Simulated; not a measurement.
Working through a ladder of methods at one geometry of C3H6OSi, SMILES C=C1CO[SiH2]1

Program: the program's Python interface.

`c3h6osi.xyz`
```text
11

C    -0.93960    0.86130    1.16120
C    -0.25630    0.20500    0.27920
C    -0.13470   -1.29230   -0.00420
O     0.70300   -1.10110   -1.25800
Si    0.95930    0.49710   -1.06850
H    -1.64600    0.41360    1.84570
H    -0.92050    1.99290    1.17890
H    -0.99410   -1.83240   -0.16870
H     0.49900   -1.84620    0.77760
H     0.46040    1.31830   -2.16030
H     2.33490    0.72650   -0.56230
```

At the Python prompt:
```pycon
>>> from pathlib import Path
>>> import dft as az
>>> import numpy as np
>>> config = {
...     "basis": "def2-SVP",
... }
>>> mol = az.Crystal.molecule_from_extxyz("c3h6osi.xyz")
>>> calculation = mol.calculation().basis(gaussian=config["basis"])
>>> print("functional    E (Ha)        dipole (D)   HOMO (eV)  LUMO (eV)")
functional    E (Ha)        dipole (D)   HOMO (eV)  LUMO (eV)
>>> for name in ["pbe0", "revpbe", "r2scan", "hse06", "b3lyp"]:
...     data = calculation.functional(name).forces().orbitals().run(threads=1, runs_dir="runs").report
...     lines = Path(data["orbitals_path"]).read_text().splitlines()
...     field_of = lambda key: [line.split("=")[1].strip() for line in lines if line.startswith(key)]
...     orbitals = [(27.211386 * float(e), s, float(n)) for e, s, n in zip(field_of("Ene="), field_of("Spin="), field_of("Occup="))]
...     homo = max(e for e, _, n in orbitals if n > 0.5)
...     lumo = min(e for e, _, n in orbitals if n < 0.5)
...     dipole = 4.803205 * np.linalg.norm(data["charge_distribution"]["dipole_moment_e_ang"])
...     print(f"{name:10s} {data['free_energy_ev'] / 27.211386246:14.6f} {dipole:9.3f} {homo:11.3f} {lumo:10.3f}")
...
pbe0          -482.014283     1.605      -7.655     -0.240
revpbe        -482.238986     1.432      -6.214     -1.137
r2scan        -482.220060     1.559      -6.581     -1.042
hse06         -481.997581     1.602      -7.253     -0.626
b3lyp         -482.381087     1.547      -7.393     -0.402
```

Reading the output:
- Total energies depend on the basis set; only differences at equal settings carry meaning.
- The geometry is a force-field or estimated start, not a minimum of this method, and the basis set is short of its limit. A lower total doesn't mark the better method: functionals have no common bound, and MP2 and coupled cluster aren't variational.
- b3lyp holds the VWN-RPA fit, as in Gaussian; the form of ORCA and Turbomole is b3lyp5.
- Levels such as HOMO and LUMO are orbital energies: with these approximate functionals they aren't the ionisation energy and electron affinity, and their gap isn't the fundamental gap.
- hse06 follows the composition of plane-wave codes, whose totals differ by tens of mHa, up to about 0.1 Ha, from the form usual in Gaussian-basis programs (wpbeh).
- The whole script took 11 s on 1 thread of Intel(R) Xeon(R) Platinum 8559C (Emerald Rapids), on a shared host, peak memory 0.3 GiB.
